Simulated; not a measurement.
# Cs2CrF6: the cost of one run

Program: an electronic-structure code. Level of theory: DFT PBE+U (U = 4 eV, J = 0.7 eV on Cr d), plane waves, PAW. These are calculated values, not measurements.

## (1) The starting structure

The structure is cubic, space group Fm-3m (No. 225). The conventional cell has a = 9.022 Å, b = 9.022 Å, c = 9.022 Å, α = 90.00°, β = 90.00°, γ = 90.00°. Cs (site symmetry -43m) is surrounded by 12 F at 3.23 Å. Cr (site symmetry m-3m) is surrounded by 6 F at 1.73 Å. Around F (site symmetry 4mm) lie 1 Cr at 1.73 Å.

As a file:

```cif
data_structure
_symmetry_space_group_name_H-M 'Fm-3m'
_symmetry_Int_Tables_number 225
_cell_length_a 9.0220
_cell_length_b 9.0220
_cell_length_c 9.0220
_cell_angle_alpha 90.000
_cell_angle_beta 90.000
_cell_angle_gamma 90.000
_cell_volume 734.36
loop_
_atom_site_label
_atom_site_type_symbol
_atom_site_symmetry_multiplicity
_atom_site_Wyckoff_symbol
_atom_site_fract_x
_atom_site_fract_y
_atom_site_fract_z
_atom_site_occupancy
Cs1 Cs 8 c 0.25000 0.75000 0.75000 1
Cr1 Cr 4 a 0.00000 0.00000 0.00000 1
F1 F 24 e 0.19200 0.00000 0.00000 1
```

Magnetic order typed: ferromagnetic.

An earlier series on this cell reached its lowest free state from «from atoms, default search», perhaps among other starts.

## (2) Random orbitals: single harmonics, second filling

The input, input.yaml:

```yaml
crystal:
  lattice:
    - [0.0, 4.51100025, 4.51100025]
    - [4.51100025, 0.0, 4.51100025]
    - [4.51100025, 4.51100025, 0.0]
  atoms:
    - { symbol: Cs, position: [0.25, 0.25, 0.25] }
    - { symbol: Cs, position: [0.75, 0.75, 0.75] }
    - { symbol: Cr, position: [0.0, 0.0, 0.0], spin: 0.3 }
    - { symbol: F, position: [0.808, 0.192, 0.192] }
    - { symbol: F, position: [0.192, 0.808, 0.192] }
    - { symbol: F, position: [0.192, 0.808, 0.808] }
    - { symbol: F, position: [0.808, 0.192, 0.808] }
    - { symbol: F, position: [0.192, 0.192, 0.808] }
    - { symbol: F, position: [0.808, 0.808, 0.192] }
basis:
  ecutwfc: 420
  ecutrho_ratio: 4
kpoints:
  mp_grid: { grid: [4, 4, 4] }
hamiltonian:
  xc: pbe
  hubbard:
    sites:
      - { site: 2, l: d, u: 4.0, j: 0.7, starting_ns: [{ spin: up, occupation_matrix: s2up }, { spin: down, occupation_matrix: s2down }] }
    occupation_matrices:
      s2up:
        matrix:
          - [0.02, 0.0, 0.0, 0.0, 0.0]
          - [0.0, 0.02, 0.0, 0.0, 0.0]
          - [0.0, 0.0, 0.02, 0.0, 0.0]
          - [0.0, 0.0, 0.0, 0.02, 0.0]
          - [0.0, 0.0, 0.0, 0.0, 0.97]
      s2down:
        matrix:
          - [0.02, 0.0, 0.0, 0.0, 0.0]
          - [0.0, 0.97, 0.0, 0.0, 0.0]
          - [0.0, 0.0, 0.02, 0.0, 0.0]
          - [0.0, 0.0, 0.0, 0.02, 0.0]
          - [0.0, 0.0, 0.0, 0.0, 0.02]
    ns_hold: { iters: 12 }
scf:
  occupations: { method: gaussian, width: 0.05 }
  lower_state_search: "off"
  max_iter: 150
output:
  forces: true
  stress: true
  eigenvalues: true
  populations: true
  hubbard: { sites: [{ site: 2, l: d }] }
magnetization:
  spin_polarized: true
```

The typed matrices put 0.97 on the chosen orbitals and 0.02 on the others, and are held for 12 cycles.

On the command line:

```console
$ dft run input.yaml --threads 4 --pin off --max-ram 6144MiB --backend cpu --events-out ev --progress --plain --runs-dir out
```

**Question.** How long does this run take on 4 threads of Arm Neoverse N1, shared host, and how much memory does it need?

About 26 s, with a peak of 0.81 GiB.
